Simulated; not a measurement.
# H7NSeSi2: atomisation energy in Python

How much energy holds H7NSeSi2 together? Wanted for H7NSeSi2: an atomisation energy. SMILES: N[SiH]([SiH3])[SeH].

Program: an electronic-structure code, driven from Python. Level of theory: B3LYP+D4/def2-SVPD. These are calculated values, not measurements.

## 1. Starting point

Bond lengths: N1–Si2 1.728 Å, Si2–Si3 2.211 Å, Si2–Se4 2.225 Å, N1–H5 1.030 Å, N1–H6 1.089 Å, Si2–H7 1.493 Å, Si3–H8 1.493 Å, Si3–H9 1.474 Å, Si3–H10 1.507 Å, Se4–H11 1.485 Å. Angles (14 of 16 angles, heavy atoms first): N1–Si2–Si3 108.5°, N1–Si2–Se4 111.7°, Si3–Si2–Se4 109.0°, N1–Si2–H7 109.4°, Si3–Si2–H7 109.3°, Se4–Si2–H7 108.9°, Si2–N1–H5 111.0°, Si2–N1–H6 109.5°, Si2–Si3–H8 109.7°, Si2–Si3–H9 112.2°, Si2–Si3–H10 110.3°, Si2–Se4–H11 93.5°, H5–N1–H6 103.1°, H8–Si3–H9 111.4°.

No structure file is read: the coordinates are typed or built in the script.

## 2. The code

tae_h7nsesi2.py

```python
"""Energy to split H7NSeSi2 into its atoms."""

from collections import Counter
from dataclasses import dataclass

import dft as az


@dataclass(frozen=True)
class RunConfig:
    basis: str = "def2-SVPD"
    functional: str = "b3lyp"
    dispersion: str = "d4"


settings = RunConfig()


def single_point(molecule, charge=0, unpaired=0):
    calc = (
        molecule.calculation()
        .basis(gaussian=settings.basis)  # atom-centred Gaussian functions
        .functional(settings.functional, dispersion=settings.dispersion)
    )
    if charge:
        calc = calc.charge(charge)
    if unpaired:
        calc = calc.spin("collinear", total=unpaired)
    return calc.run(threads=1, pin="off").report["free_energy_ev"]


def main() -> None:
    h7nsesi2 = (
        az.Crystal.molecule()
        .atom("N", (-0.879, 1.6451, -0.4138))
        .atom("Si", (-0.0541, 0.1389, -0.6085))
        .atom("Si", (0.5972, -0.5665, 1.3829))
        .atom("Se", (-1.3642, -1.4052, -1.5305))
        .atom("H", (-0.2382, 2.3761, -0.0722))
        .atom("H", (-1.1834, 2.0211, -1.3892))
        .atom("H", (1.1435, 0.3384, -1.4767))
        .atom("H", (1.3851, -1.8257, 1.2372))
        .atom("H", (-0.5356, -0.7455, 2.3085))
        .atom("H", (1.5278, 0.4363, 2.015))
        .atom("H", (-0.3335, -2.4701, -1.4321))
    )

    # Hund ground states
    unpaired = {"N": 3, "Si": 2, "Se": 2, "H": 1}
    counts = Counter(site.symbol for site in h7nsesi2.cartesian_sites)
    atom_energy = {s: single_point(az.Crystal.molecule().atom(s, (0, 0, 0)), 0, unpaired[s]) for s in counts}
    whole = single_point(h7nsesi2, 0, 0)
    for s, e in atom_energy.items():
        print(f"{s:2s} x{counts[s]}  {e:14.5f} eV")
    print(f"H7NSeSi2: {whole:.5f} eV")
    split = sum(counts[s] * e for s, e in atom_energy.items()) - whole
    print(f"atomisation energy (no zero-point term): {split:.3f} eV, {split / sum(counts.values()):.3f} eV an atom")


if __name__ == "__main__":
    main()
```

## 3. The input behind the calls

The engine receives this input (first run):

```yaml
crystal:
  periodic: [false, false, false]
  atoms:
    - { symbol: "N", position_ang: [0.0, 0.0, 0.0] }
basis:
  gaussian:
    orbitals: def2-SVPD
hamiltonian:
  xc: b3lyp
  dispersion: d4
magnetization:
  spin_polarized: true
  initial_magnetization: 3.0
```

## 4. The run

Run with:

```bash
> python tae_h7nsesi2.py
```

The log of the run:

```text
N  x1     -1484.07864 eV
Si x2     -7872.10678 eV
Se x1    -65340.90186 eV
H  x7       -13.63995 eV
H7NSeSi2: -82698.63736 eV
atomisation energy (no zero-point term): 33.964 eV, 3.088 eV an atom
```

Wall time 11 s (1 thread of Arm Neoverse V2, shared host); peak memory 0.47 GiB.

## 5. Inputs of later runs

The engine's inputs for some of the other runs:

Run 2, against run 1:

```diff
@@ -4 +4 @@
-    - { symbol: "N", position_ang: [0.0, 0.0, 0.0] }
+    - { symbol: Si, position_ang: [0.0, 0.0, 0.0] }
@@ -13 +13 @@
-  initial_magnetization: 3.0
+  initial_magnetization: 2.0
```

Run 4, against run 1:

```diff
@@ -4 +4 @@
-    - { symbol: "N", position_ang: [0.0, 0.0, 0.0] }
+    - { symbol: H, position_ang: [0.0, 0.0, 0.0] }
@@ -13 +13 @@
-  initial_magnetization: 3.0
+  initial_magnetization: 1.0
```

Run 5, against run 1:

```diff
@@ -4 +4,11 @@
-    - { symbol: "N", position_ang: [0.0, 0.0, 0.0] }
+    - { symbol: "N", position_ang: [-0.879, 1.6451, -0.4138] }
+    - { symbol: Si, position_ang: [-0.0541, 0.1389, -0.6085] }
+    - { symbol: Si, position_ang: [0.5972, -0.5665, 1.3829] }
+    - { symbol: Se, position_ang: [-1.3642, -1.4052, -1.5305] }
+    - { symbol: H, position_ang: [-0.2382, 2.3761, -0.0722] }
+    - { symbol: H, position_ang: [-1.1834, 2.0211, -1.3892] }
+    - { symbol: H, position_ang: [1.1435, 0.3384, -1.4767] }
+    - { symbol: H, position_ang: [1.3851, -1.8257, 1.2372] }
+    - { symbol: H, position_ang: [-0.5356, -0.7455, 2.3085] }
+    - { symbol: H, position_ang: [1.5278, 0.4363, 2.015] }
+    - { symbol: H, position_ang: [-0.3335, -2.4701, -1.4321] }
@@ -11,3 +20,0 @@
-magnetization:
-  spin_polarized: true
-  initial_magnetization: 3.0
```

Lines on the test bed's own set-up are left out of the output.

## 6. The runs side by side

From the records of these 5 runs:

```tsv
run	system	unpaired or total moment	energy (eV)	<S²>	SCF cycles	CPU time (s)
1	N	3	-1484.0786	3.75	10	0.12
2	Si	2	-7872.1068	2.00	22	0.35
3	Se	2	-65340.9019	2.00	29	1
4	H	1	-13.6399	0.75	7	0.04
5	H7NSeSi2	not set	-82698.6374	0.00	17	8.7
```

Totals carry meaning only in balanced differences at one level of theory.

## 7. Results

```
                         quantity      value
atomisation energy, no zero point  33.964 eV
                    runs compared          5
```

**Reading.** Zero-point motion and spin-orbit terms of the atoms are left out, and both would lower it. 33.964 eV from the electronic energies, without the zero-point term. What to keep in mind:
- The geometry is a force-field or estimated start, not a minimum of this method, and the basis set is short of its limit. All parts are taken at fixed geometry, without zero-point energy.
- b3lyp holds the VWN-RPA fit, as in Gaussian; the form of ORCA and Turbomole is b3lyp5.
- The spin-orbit lowering of heavy atoms is left out.
